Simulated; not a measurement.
# Zr2BN3: one candidate of a structure search, part 3 of 4

Where does this trial cell of Zr2BN3 go when cell and atoms are let free?

DFT PBE, scalar-relativistic, plane waves, PAW. The steps go on from the part before.

### Step 5. Relaxation on the finer mesh

The end of the coarse run is made exact in the group found at a tolerance of 0.06 Å and reduced to its primitive cell.

Input file input.yaml:

```yaml
crystal:
  lattice:
    - [4.3792324779, 0.0, 0.0]
    - [0.0, 4.3792324779, 0.0]
    - [0.0, 0.0, 9.3287782282]
  atoms:
    - { symbol: Zr, position: [0.5, 0.0, 0.7041651544] }
    - { symbol: Zr, position: [0.0, 0.5, 0.7041651544] }
    - { symbol: B, position: [0.0, 0.0, 0.6174772702] }
    - { symbol: "N", position: [0.5, 0.5, 0.1687261414] }
    - { symbol: "N", position: [0.5, 0.5, 0.2869304854] }
    - { symbol: "N", position: [0.5, 0.5, 0.7405176641] }
basis:
  ecutwfc: 420
kpoints:
  mp_grid: { grid: [8, 8, 4] }
hamiltonian:
  xc: pbe
scf:
  occupations: { method: gaussian, width: 0.1 }
output:
  forces: true
  stress: true
  eigenvalues: true
  write_density: true
  write_potential: true
  elf: true
  volumetric_format: npy
relax:
  adjacent_minimum: "off"
  f_tol: 0.01
  max_steps: 80
  cell: { stress_tol: 0.05 }
```

On the command line:

```sh
$ dft run input.yaml --threads 1 --pin off --max-ram 2560MiB --backend cpu --events-out ev --progress --plain --runs-dir out
```

The program printed:

```text
Warning: RAYON_NUM_THREADS=1 ignored (pool sized by the plan → 1); use --threads N
[... 10 set-up lines as earlier in the session ...]
Crystal: 6 atoms, lattice volume = 178.904 Å³
Basis set: ecut = 420 eV, 3527 PW (Γ), exchange–correlation on 60×60×128 points (8 copies of the dense FFT grid, shifted against one another)
Bands: 27, of which v1, the nominal top of the filled ones, is band 21 counted from 1 (20 counted from 0)
[... 1 set-up line as earlier in the session ...]
Space group: P4mm (ITA 99), of the structure as read, at distance tolerance 5.6e-5 Å
k-points: 45 of 256 (time reversal used)
[... 10 set-up lines as earlier in the session ...]
SCF iter   1: F=—  HF=-9675.620470 eV  |F-HF|=—  |Δ(HF+E_count)|=         —  Δρ=7.30e-3  dr2=3.51e-1  ethr=1.77e-3  ⟨swp⟩=5.5  Hψ=5393  notcnv=0
preconditioner: auto → LDOS  [metal: Δε(μ)=0.040 eV  Ē_g=6.955 eV  σ=0.100 eV  W_gap=0.22  n_scr=38 (ndim 8)  ℏωp=13.6 eV  f_vac=0.361  D(μ)=3.60/eV (n_scr^D=16)  β→1.0]
SCF iter   2: F=—  HF=-9675.546816 eV  |F-HF|=—  |Δ(HF+E_count)|=   7.37e-2  Δρ=7.15e-3  dr2=9.51e-2  ethr=8.37e-4  ⟨swp⟩=3.0  Hψ=2474  notcnv=0  defer=56
SCF iter   3: F=—  HF=-9675.554900 eV  |F-HF|=—  |Δ(HF+E_count)|=   8.08e-3  Δρ=7.95e-3  dr2=1.27e-1  ethr=2.27e-4  ⟨swp⟩=2.0  Hψ=2373  notcnv=0  defer=57
SCF iter   4: F=—  HF=-9675.532942 eV  |F-HF|=—  |Δ(HF+E_count)|=   2.20e-2  Δρ=1.78e-3  dr2=1.08e-2  ethr=2.27e-4  ⟨swp⟩=2.0  Hψ=1904  notcnv=0  defer=57
SCF iter   5: F=—  HF=-9675.531235 eV  |F-HF|=—  |Δ(HF+E_count)|=   1.71e-3  Δρ=6.53e-4  dr2=1.61e-3  ethr=2.56e-5  ⟨swp⟩=2.7  Hψ=1807  notcnv=0  defer=57
SCF iter   6: F=—  HF=-9675.531216 eV  |F-HF|=—  |Δ(HF+E_count)|=   1.90e-5  Δρ=3.04e-4  dr2=2.54e-4  ethr=3.83e-6  ⟨swp⟩=2.0  Hψ=1596  notcnv=0  defer=57
SCF iter   7: F=—  HF=-9675.531224 eV  |F-HF|=—  |Δ(HF+E_count)|=   7.91e-6  Δρ=6.97e-5  dr2=1.79e-5  ethr=6.06e-7  ⟨swp⟩=2.0  Hψ=1677  notcnv=0  defer=57
SCF iter   8: F=—  HF=-9675.531296 eV  |F-HF|=—  |Δ(HF+E_count)|=   7.16e-5  Δρ=2.05e-5  dr2=8.57e-7  ethr=4.26e-8  ⟨swp⟩=2.0  Hψ=1659  notcnv=0  defer=57
SCF iter   9: F=-9675.531297 eV  HF=-9675.531297 eV  |F-HF|=5.67e-8  |Δ(HF+E_count)|=   8.72e-7  Δρ=6.85e-6  dr2=9.33e-8  ethr=2.38e-10  ⟨swp⟩=13.2  Hψ=9439  notcnv=0
SCF 1 converged in 9 iterations: F = -9675.531297 eV  dr2 = 9.33e-8
relax step   1: F+E_penalty+E_count = -9675.53129656 eV  Δ(F+E_penalty+E_count) = +0.000e0 eV  max|allowed force component| = 1.019e-1 eV/Å  Δτ_max = 0.0000 Å  P = +0.146 GPa  Ω = 178.904 Å³  (9 SCF iters, dr2 threshold 1.00e-7 eV, accepted)
Crystal: 6 atoms, lattice volume = 181.309 Å³
Basis set: ecut = 420 eV, 3567 PW (Γ), exchange–correlation on 60×60×128 points (8 copies of the dense FFT grid, shifted against one another)
Initial density: handed on by an earlier stage of this run
Initial wavefunctions: those handed on with the density
iter 1 solved again at ethr=5.03e-5 eV; its pass at ethr=3.10e-3 eV (dr2=2.11e-2 eV) is discarded
SCF iter   1: F=—  HF=-9675.537806 eV  |F-HF|=—  |Δ(HF+E_count)|=         —  Δρ=2.86e-3  dr2=2.14e-2  ethr=5.03e-5  ⟨swp⟩=1.0  Hψ=6889  notcnv=0
preconditioner: auto → LDOS  [metal: Δε(μ)=0.078 eV  Ē_g=6.902 eV  σ=0.100 eV  W_gap=0.38  n_scr=38 (ndim 8)  ℏωp=13.5 eV  f_vac=0.366  D(μ)=3.62/eV (n_scr^D=16)  β→1.0]
SCF iter   2: F=—  HF=-9675.534172 eV  |F-HF|=—  |Δ(HF+E_count)|=   3.63e-3  Δρ=1.78e-3  dr2=7.78e-3  ethr=5.03e-5  ⟨swp⟩=2.0  Hψ=1780  notcnv=0
SCF iter   3: F=—  HF=-9675.533491 eV  |F-HF|=—  |Δ(HF+E_count)|=   6.81e-4  Δρ=8.53e-4  dr2=1.79e-3  ethr=1.85e-5  ⟨swp⟩=2.0  Hψ=1764  notcnv=0
SCF iter   4: F=—  HF=-9675.533345 eV  |F-HF|=—  |Δ(HF+E_count)|=   1.46e-4  Δρ=5.77e-4  dr2=7.06e-4  ethr=4.26e-6  ⟨swp⟩=2.0  Hψ=1665  notcnv=0
SCF iter   5: F=—  HF=-9675.533226 eV  |F-HF|=—  |Δ(HF+E_count)|=   1.19e-4  Δρ=1.22e-4  dr2=5.43e-5  ethr=1.68e-6  ⟨swp⟩=2.0  Hψ=1488  notcnv=0
SCF iter   6: F=—  HF=-9675.533307 eV  |F-HF|=—  |Δ(HF+E_count)|=   8.09e-5  Δρ=5.25e-5  dr2=8.06e-6  ethr=1.29e-7  ⟨swp⟩=2.0  Hψ=1517  notcnv=0
SCF iter   7: F=—  HF=-9675.533311 eV  |F-HF|=—  |Δ(HF+E_count)|=   3.74e-6  Δρ=1.67e-5  dr2=1.27e-6  ethr=1.92e-8  ⟨swp⟩=2.0  Hψ=1524  notcnv=0
SCF iter   8: F=-9675.533311 eV  HF=-9675.533311 eV  |F-HF|=9.61e-9  |Δ(HF+E_count)|=   1.12e-7  Δρ=5.86e-6  dr2=7.61e-8  ethr=1.43e-9  ⟨swp⟩=10.8  Hψ=8969  notcnv=0
SCF 2 converged in 8 iterations: F = -9675.533311 eV  dr2 = 7.61e-8
relax step   2: F+E_penalty+E_count = -9675.53331065 eV  Δ(F+E_penalty+E_count) = -2.014e-3 eV  max|allowed force component| = 1.681e-2 eV/Å  Δτ_max = 0.0410 Å  P = +0.022 GPa  Ω = 181.309 Å³  energy of the carried Pulay correction = -2.418e-3 eV  (8 SCF iters, dr2 threshold 6.00e-7 eV, accepted)
Crystal: 6 atoms, lattice volume = 182.444 Å³
Basis set: ecut = 420 eV, 3615 PW (Γ), exchange–correlation on 60×60×128 points (8 copies of the dense FFT grid, shifted against one another)
iter 1 solved again at ethr=4.73e-6 eV; its pass at ethr=3.10e-3 eV (dr2=1.99e-3 eV) is discarded
SCF iter   1: F=—  HF=-9675.533410 eV  |F-HF|=—  |Δ(HF+E_count)|=         —  Δρ=1.06e-3  dr2=1.82e-3  ethr=4.73e-6  ⟨swp⟩=2.0  Hψ=6698  notcnv=0
preconditioner: auto → LDOS  [metal: Δε(μ)=0.078 eV  Ē_g=6.911 eV  σ=0.100 eV  W_gap=0.39  n_scr=38 (ndim 8)  ℏωp=13.5 eV  f_vac=0.370  D(μ)=3.44/eV (n_scr^D=16)  β→1.0]
SCF iter   2: F=—  HF=-9675.533071 eV  |F-HF|=—  |Δ(HF+E_count)|=   3.39e-4  Δρ=6.39e-4  dr2=8.85e-4  ethr=4.34e-6  ⟨swp⟩=2.0  Hψ=1831  notcnv=0
SCF iter   3: F=—  HF=-9675.533171 eV  |F-HF|=—  |Δ(HF+E_count)|=   1.00e-4  Δρ=8.48e-4  dr2=1.49e-3  ethr=2.11e-6  ⟨swp⟩=2.0  Hψ=1724  notcnv=0
SCF iter   4: F=—  HF=-9675.532898 eV  |F-HF|=—  |Δ(HF+E_count)|=   2.73e-4  Δρ=1.41e-4  dr2=4.77e-5  ethr=2.11e-6  ⟨swp⟩=2.0  Hψ=1490  notcnv=0
SCF iter   5: F=—  HF=-9675.532971 eV  |F-HF|=—  |Δ(HF+E_count)|=   7.28e-5  Δρ=3.94e-5  dr2=4.87e-6  ethr=1.14e-7  ⟨swp⟩=2.0  Hψ=1669  notcnv=0
SCF iter   6: F=—  HF=-9675.532973 eV  |F-HF|=—  |Δ(HF+E_count)|=   1.88e-6  Δρ=1.65e-5  dr2=9.59e-7  ethr=1.16e-8  ⟨swp⟩=2.0  Hψ=1599  notcnv=0
SCF iter   7: F=—  HF=-9675.532973 eV  |F-HF|=—  |Δ(HF+E_count)|=   2.46e-7  Δρ=5.87e-6  dr2=1.03e-7  ethr=2.28e-9  ⟨swp⟩=2.0  Hψ=1541  notcnv=0
SCF iter   8: F=-9675.532973 eV  HF=-9675.532973 eV  |F-HF|=5.01e-9  |Δ(HF+E_count)|=   5.85e-8  Δρ=2.18e-6  dr2=1.60e-8  ethr=9.87e-11  ⟨swp⟩=8.6  Hψ=7456  notcnv=0
SCF 3 converged in 8 iterations: F = -9675.532973 eV  dr2 = 1.60e-8
relax step   3: F+E_penalty+E_count = -9675.53297343 eV  Δ(F+E_penalty+E_count) = +3.372e-4 eV  max|allowed force component| = 1.865e-2 eV/Å  Δτ_max = 0.0074 Å  P = +0.047 GPa  Ω = 182.444 Å³  energy of the carried Pulay correction = -3.548e-3 eV  (8 SCF iters, dr2 threshold 4.14e-8 eV, accepted)
[... from here on, the SCF cycles and remarks between the steps are left out ...]
relax step   4: F+E_penalty+E_count = -9675.53149407 eV  Δ(F+E_penalty+E_count) = +1.479e-3 eV  max|allowed force component| = 2.198e-1 eV/Å  Δτ_max = 0.0080 Å  P = -0.066 GPa  Ω = 184.642 Å³  energy of the carried Pulay correction = -5.716e-3 eV  (8 SCF iters, dr2 threshold 3.12e-8 eV, accepted)
relax step   5: F+E_penalty+E_count = -9675.53132343 eV  Δ(F+E_penalty+E_count) = +1.706e-4 eV  max|allowed force component| = 9.569e-3 eV/Å  Δτ_max = 0.0046 Å  P = +0.003 GPa  Ω = 185.017 Å³  energy of the carried Pulay correction = -6.084e-3 eV  (6 SCF iters, dr2 threshold 6.00e-7 eV, accepted)
relax step   6: F+E_penalty+E_count = -9675.53866405 eV  Δ(F+E_penalty+E_count) = -7.341e-3 eV  max|allowed force component| = 1.677e-2 eV/Å  Δτ_max = 0.0000 Å  P = +0.065 GPa  Ω = 185.017 Å³  stress off target by 1.06e-1 GPa  SCF on the basis re-selected at this cell (its energy is not comparable with the rows above)  (8 SCF iters)
relax step   7: F+E_penalty+E_count = -9675.53718966 eV  Δ(F+E_penalty+E_count) = +1.474e-3 eV  max|allowed force component| = 3.865e-2 eV/Å  Δτ_max = 0.0154 Å  P = +0.022 GPa  Ω = 187.703 Å³  energy of the carried Pulay correction = -2.480e-3 eV  (9 SCF iters, dr2 threshold 2.83e-8 eV, accepted)
relax step   8: F+E_penalty+E_count = -9675.53633987 eV  Δ(F+E_penalty+E_count) = +8.498e-4 eV  max|allowed force component| = 5.017e-3 eV/Å  Δτ_max = 0.0060 Å  P = +0.002 GPa  Ω = 188.711 Å³  energy of the carried Pulay correction = -3.453e-3 eV  (8 SCF iters, dr2 threshold 9.34e-8 eV, accepted)
relax step   9: F+E_penalty+E_count = -9675.54026549 eV  Δ(F+E_penalty+E_count) = -3.926e-3 eV  max|allowed force component| = 7.060e-4 eV/Å  Δτ_max = 0.0000 Å  P = +0.018 GPa  Ω = 188.711 Å³  stress off target by 5.21e-2 GPa  SCF on the basis re-selected at this cell (its energy is not comparable with the rows above)  (8 SCF iters)
relax step  10: F+E_penalty+E_count = -9675.53878113 eV  Δ(F+E_penalty+E_count) = +1.484e-3 eV  max|allowed force component| = 4.221e-2 eV/Å  Δτ_max = 0.0086 Å  P = +0.024 GPa  Ω = 190.840 Å³  energy of the carried Pulay correction = -1.925e-3 eV  (9 SCF iters, dr2 threshold 6.78e-9 eV, accepted)
relax step  11: F+E_penalty+E_count = -9675.53798330 eV  Δ(F+E_penalty+E_count) = +7.978e-4 eV  max|allowed force component| = 1.782e-1 eV/Å  Δτ_max = 0.0048 Å  P = -0.057 GPa  Ω = 191.590 Å³  energy of the carried Pulay correction = -2.648e-3 eV  (7 SCF iters, dr2 threshold 1.11e-7 eV, rejected (line search))
relax step  12: F+E_penalty+E_count = -9675.53844010 eV  Δ(F+E_penalty+E_count) = +3.410e-4 eV  max|allowed force component| = 9.487e-4 eV/Å  Δτ_max = 0.0011 Å  P = +0.001 GPa  Ω = 191.227 Å³  energy of the carried Pulay correction = -2.298e-3 eV  (10 SCF iters, accepted)
relax step  13: F+E_penalty+E_count = -9675.53805083 eV  Δ(F+E_penalty+E_count) = +3.893e-4 eV  max|allowed force component| = 1.616e-3 eV/Å  Δτ_max = 0.0014 Å  P = +0.004 GPa  Ω = 191.640 Å³  energy of the carried Pulay correction = -2.696e-3 eV  (10 SCF iters, accepted)
iter 1 solved again at ethr=5.30e-8 eV; its pass at ethr=3.10e-3 eV (dr2=2.23e-5 eV) is discarded
SCF iter   1: F=—  HF=-9675.540846 eV  |F-HF|=—  |Δ(HF+E_count)|=         —  Δρ=6.92e-5  dr2=1.03e-6  ethr=5.30e-8  ⟨swp⟩=3.6  Hψ=9083  notcnv=0
preconditioner: auto → LDOS  [metal: Δε(μ)=0.078 eV  Ē_g=6.914 eV  σ=0.100 eV  W_gap=0.40  n_scr=30 (ndim 8)  ℏωp=13.1 eV  f_vac=0.396  D(μ)=3.41/eV (n_scr^D=16)  β→1.0]
SCF iter   2: F=—  HF=-9675.540967 eV  |F-HF|=—  |Δ(HF+E_count)|=   1.21e-4  Δρ=1.73e-5  dr2=4.98e-7  ethr=2.45e-9  ⟨swp⟩=2.6  Hψ=2167  notcnv=0
SCF iter   3: F=—  HF=-9675.540967 eV  |F-HF|=—  |Δ(HF+E_count)|=   1.17e-7  Δρ=1.09e-5  dr2=2.53e-7  ethr=1.18e-9  ⟨swp⟩=2.0  Hψ=1765  notcnv=0
SCF iter   4: F=—  HF=-9675.540967 eV  |F-HF|=—  |Δ(HF+E_count)|=   1.41e-8  Δρ=4.78e-6  dr2=4.81e-8  ethr=6.04e-10  ⟨swp⟩=2.0  Hψ=1488  notcnv=0
SCF iter   5: F=—  HF=-9675.540967 eV  |F-HF|=—  |Δ(HF+E_count)|=   8.61e-9  Δρ=1.01e-6  dr2=2.06e-9  ethr=1.15e-10  ⟨swp⟩=2.0  Hψ=1665  notcnv=0
SCF iter   6: F=—  HF=-9675.540967 eV  |F-HF|=—  |Δ(HF+E_count)|=  6.17e-10  Δρ=2.74e-7  dr2=2.24e-10  ethr=4.90e-12  ⟨swp⟩=2.0  Hψ=1501  notcnv=0
SCF iter   7: F=-9675.540967 eV  HF=-9675.540967 eV  |F-HF|=3.64e-12  |Δ(HF+E_count)|=  9.46e-11  Δρ=7.67e-8  dr2=3.19e-11  ethr=1.00e-12  ⟨swp⟩=6.7  Hψ=6160  notcnv=0
SCF 14 converged in 7 iterations: F = -9675.540967 eV  dr2 = 3.19e-11
relax step  14: F+E_penalty+E_count = -9675.54096677 eV  Δ(F+E_penalty+E_count) = -2.916e-3 eV  max|allowed force component| = 5.373e-3 eV/Å  Δτ_max = 0.0000 Å  P = +0.009 GPa  Ω = 191.640 Å³  stress off target by 3.25e-2 GPa  SCF on the basis re-selected at this cell (its energy is not comparable with the rows above)  (7 SCF iters)
basis re-selected at this cell: Δ(F+E_penalty+E_count) = -2.916e-3 eV, ΔP = +0.005 GPa vs the last step (what re-selecting the basis moved, of the pressure what is left beyond the Pulay correction that the steps carried, after the strain that the cell walked since its last selection, with what the two solves' SCF thresholds leave and, on support functions, any second-order correction that the steps lacked; it is no measure of the basis error at this ecutwfc). This SCF's stress stands 3.25e-2 GPa from its target on what of the cell is left free (relax.cell.stress_tol is 5.00e-2 GPa) and its largest allowed force component is 5.37e-3 eV/Å (relax.f_tol is 1.00e-2 eV/Å): within both
WARN: The input density's exchange-correlation potential varies sharply where the density is thin. Do not read a vacuum level from v_tot or v_xc, or from such a field of the output density. On a cell that repeats whose density bears no net charge and no dipole along the vacuum's axis use v_es (v_loc + v_h of the components); under efield.dipole_correction with no amplitude use v_es + v_field, which holds any external_charges[].barrier, or the levels of the report's work_function block, which leave it out; under a non-zero efield.amplitude the vacuum is tilted and has no level; on a cell that repeats and bears such a dipole with no correction it is tilted too, and efield.dipole_correction with no amplitude gives each side of its ramp a level where efield: is served; in a cell that repeats whose density bears a net charge (total_charge, or a fill off its count) it is curved and has none; of a slab under crystal.periodic whose density bears no net charge use v_es, which has a level on each side, short of where the two are joined; of another it falls or rises all the way out and has none; of a slab beside external_charges read slab_vacuum_level instead, which it has where they leave it neutral. The grid or the basis barely resolves most such structure, and the values can differ between equally converged runs; as a rule a tighter scf.convergence.dr2_threshold does not remove it. Where the density itself ripples (under the LDA too) a higher basis.ecutwfc lessens it. The files hold the spikes' plane waves up to the density's cutoff. Files: v_tot and the like, and their columns of v_z.tsv (output.write_potential); v_xc and the like, and their columns of v_comp_z.tsv (output.write_potential_components); where files of the output density stand in their place, no point of their own thin density is over the threshold below, and this is of outcome.potential() and, of a run that writes arrays (npy), the arrays of these names. Measured: with its Gaussian average of σ = 0.25 Å subtracted twice, the exchange-correlation potential is over 0.1 eV at 1482 of the grid points where the equally averaged density (valence and model cores) is under 1e-3 e/Å³, and 2.30 eV at the most among them, at an averaged density of 3.1e-4 e/Å³. See output.write_potential in the manual, Limitations
SCF converged after 7 iterations
Free energy (F): -9675.540967 eV
Harris-Foulkes:  -9675.540967 eV  (|F-HF|=3.64e-12)
Internal energy: -9675.523924 eV  (E = F + TS)
E sigma→0 (E₀):  -9675.532445 eV
Entropy (-TS):   -0.017043 eV (-2.840 meV/atom)
Fermi energy:    2.248133 eV
--- Per-component energies (eV) ---
  E_band       = -586.067420
  E_kinetic    = 1090.983127
  E_local      = -5534.815686  (includes V_loc(G=0)·N_el)
  E_nonlocal   = 312.612905
  E_hartree    = 2201.981897
  E_xc         = -528.585728
  E_vxc        = -638.947298  (∫ρ·V_xc dr)
  E_paw        = -6367.627609  (= ΣΔE_a)
  E_vpaw       = -219.864695  (= ΣTr[D̂ρ^β])
  E_aug_tail   = 0.000312  (compensation charges beyond the density's cutoff)
  E_ewald      = -850.073141
  E_smearing   = -0.017043  (= −TS)
  E_closure    = -0.000000  (closes the sum)
  Σ components = -9675.540967   (vs F -9675.540967, Δ=0.00e0)
--- Forces (eV/Å), atoms counted from 1 ---
  atom   1  Zr    -0.00000000     0.00000000     0.00050415
  atom   2  Zr     0.00000000    -0.00000000     0.00050415
  atom   3  B      0.00000000     0.00000000    -0.00089462
  atom   4  N      0.00000000     0.00000000    -0.00530602
  atom   5  N     -0.00000000    -0.00000000     0.00537068
  atom   6  N      0.00000000     0.00000000    -0.00018996
  max |Σ_I F_I| component: 1.16e-5 eV/Å
--- Stress (GPa, compression-positive) ---
       -0.003136       0.000000       0.000000
        0.000000      -0.003136       0.000000
        0.000000       0.000000       0.032478
  P = ⅓ Tr σ = 0.0087 GPa (0.087 kbar)
--- Band table (eV; the first three rows and the last of 45) ---
  k-point 0: bands = ["-46.2255", "-46.0829", "-24.5481", "-24.4704", "-24.4704", "-24.3875", "-23.8328", "-23.8328", "-21.8081", "-11.4910", "-7.1970", "-5.1796", "-5.1796", "-4.0659", "-3.9212", "-0.1120", "0.4000", "0.4000", "1.4398", "1.4570", "1.9057", "1.9057", "3.5450", "4.4876", "4.4876", "4.9827", "5.5509"]
  k-point 1: bands = ["-46.2255", "-46.0829", "-24.5481", "-24.4704", "-24.4704", "-24.3875", "-23.8328", "-23.8328", "-21.8081", "-11.4910", "-7.1969", "-5.1794", "-5.1794", "-4.0578", "-3.9302", "-0.1079", "0.4001", "0.4001", "1.4359", "1.4570", "1.9060", "1.9060", "3.5363", "4.4864", "4.4864", "4.9836", "5.5495"]
  k-point 2: bands = ["-46.2255", "-46.0829", "-24.5481", "-24.4704", "-24.4704", "-24.3875", "-23.8328", "-23.8328", "-21.8080", "-11.4910", "-7.1968", "-5.1794", "-5.1794", "-4.0483", "-3.9404", "-0.1037", "0.4002", "0.4002", "1.4320", "1.4570", "1.9063", "1.9063", "3.5279", "4.4852", "4.4852", "4.9846", "5.5481"]
  k-point 44: bands = ["-46.1529", "-46.1529", "-24.7662", "-24.5208", "-24.4642", "-24.4642", "-23.7783", "-23.7002", "-21.8007", "-9.9686", "-7.1518", "-5.2910", "-5.2910", "-3.8462", "-2.3285", "-2.3285", "-1.9347", "-0.8066", "0.7730", "0.7730", "1.5709", "3.7705", "3.7705", "4.3895", "4.3895", "5.7521", "5.8160"]
--- Relaxed structure (11 steps of the walk, 10 accepted, 3 SCFs on fresh bases) ---
  F+E_penalty+E_count = -9675.54096677 eV   max|allowed force component| = 5.373e-3 eV/Å   (the final SCF, on the basis selected at the relaxed cell)
  cell:  # Å, volume = 191.6397 Å³
    - [4.393884831951556, -1.4968038665387572e-34, -1.9458450265003844e-33]
    - [-1.4968038665387572e-34, 4.393884831951556, 0.0]
    - [-4.145100039852817e-33, 0.0, 9.92631655742347]
  atoms:
    - { symbol: Zr, position: [0.5, 2.261006463210732e-68, 0.7035569051730959] }
    - { symbol: Zr, position: [9.734870666255393e-34, 0.5, 0.7035569051730959] }
    - { symbol: B, position: [9.377543648858724e-34, 4.118046071574423e-84, 0.6259026032448315] }
    - { symbol: N, position: [0.5, 0.5, 0.17103301437789872] }
    - { symbol: N, position: [0.5, 0.5, 0.28210786938609156] }
    - { symbol: N, position: [0.5, 0.5, 0.7358245725449868] }
```

Run time: 3.5 min. Hardware: 1 thread of Intel Xeon 6975P-C (Granite Rapids), shared host; peak memory 0.54 GiB.

Relaxation path:

```
step  E - E(step 1) (eV/cell)  largest force component (eV/Å)  pressure (GPa)  volume (Å³)
   1                   0.0000                          0.1019            0.15       178.90
   2                  -0.0020                          0.0168            0.02       181.31
   3                  -0.0017                          0.0186            0.05       182.44
   4                  -0.0002                          0.2198           -0.07       184.64
   5                   0.0000                          0.0096            0.00       185.02
   6                  -0.0074                          0.0168            0.06       185.02
   7                  -0.0059                          0.0387            0.02       187.70
   8                  -0.0050                          0.0050            0.00       188.71
   9                  -0.0090                          0.0007            0.02       188.71
  10                  -0.0075                          0.0422            0.02       190.84
  11                  -0.0067                          0.1782           -0.06       191.59
  12                  -0.0071                          0.0009            0.00       191.23
  13                  -0.0068                          0.0016            0.00       191.64
  14                  -0.0097                          0.0054            0.01       191.64
```

Step 1 is the start. Steps 6, 9, 14 each repeat the geometry before them on a plane-wave basis chosen anew, so the energy can jump there without any move. Step 11 was tried and not accepted. The walk judges its steps with a correction for the finite basis (Pulay term) that this column leaves out, so accepted steps can climb here and lower ones be refused.

|  | before | after | change |
| --- | --- | --- | --- |
| a (Å) | 4.379 | 4.394 | +0.3 % |
| b (Å) | 4.379 | 4.394 | +0.3 % |
| c (Å) | 9.329 | 9.926 | +6.4 % |
| volume (Å³/atom) | 29.82 | 31.94 | +7.1 % |
| shortest distance (Å) | 1.103 | 1.103 | 0.0 % |
| space group (0.01 Å) | P4mm | P4mm | same |

Forces and stress were held to the start's 8 operations: a distortion of lower symmetry was not tested.

Density in a lattice plane of the grid's cell (edges 4.39 and 9.93 Å, at 0.500 of the third edge), which holds Zr and N.

Ten even steps from '0' (0.00 e/Å³) to '9' (4.86 e/Å³):
```
0000000000
0000000000
0000000000
1000121000
7511565115
5821353128
7410010014
0000000000
0000000000
0000000000
0000000000
0000000000
0000121000
0000484000
0000494000
0000494000
0000484000
0000121000
0000000000
0000000000
```
Columns run along the first of these edges and rows up along the second, over one cell in 10 and 20 even steps from the bottom left corner. Atoms in the plane (fractional): Zr at (0.00, 0.70), N at (0.50, 0.17), N at (0.50, 0.28), N at (0.50, 0.74).

ELF in the same plane.

Ten even steps from '0' (0.00) to '9' (0.96):
```
0000000000
0002222200
0014565410
5216878612
7736717637
0754848457
7832777238
3101343101
0000111000
0000000000
0000000000
0003898300
0038999830
0047848740
0036757630
0036747630
0047858740
0048999840
0015898510
0000000000
```
Columns run along the first of these edges and rows up along the second, over one cell in 10 and 20 even steps from the bottom left corner. Atoms in the plane (fractional): Zr at (0.00, 0.70), N at (0.50, 0.17), N at (0.50, 0.28), N at (0.50, 0.74).

Both are smooth fields of the valence electrons: close to the nuclei they are not physical.

Maxima of ELF outside the ion cores: 0.97 beside N, off the lines to its neighbours, 0.8 Å from N; 0.86 beside B, off the lines to its neighbours, 0.9 Å from B; 0.84 in the shell around N, 0.6 Å from N.

(Continued in part 4 of 4.)
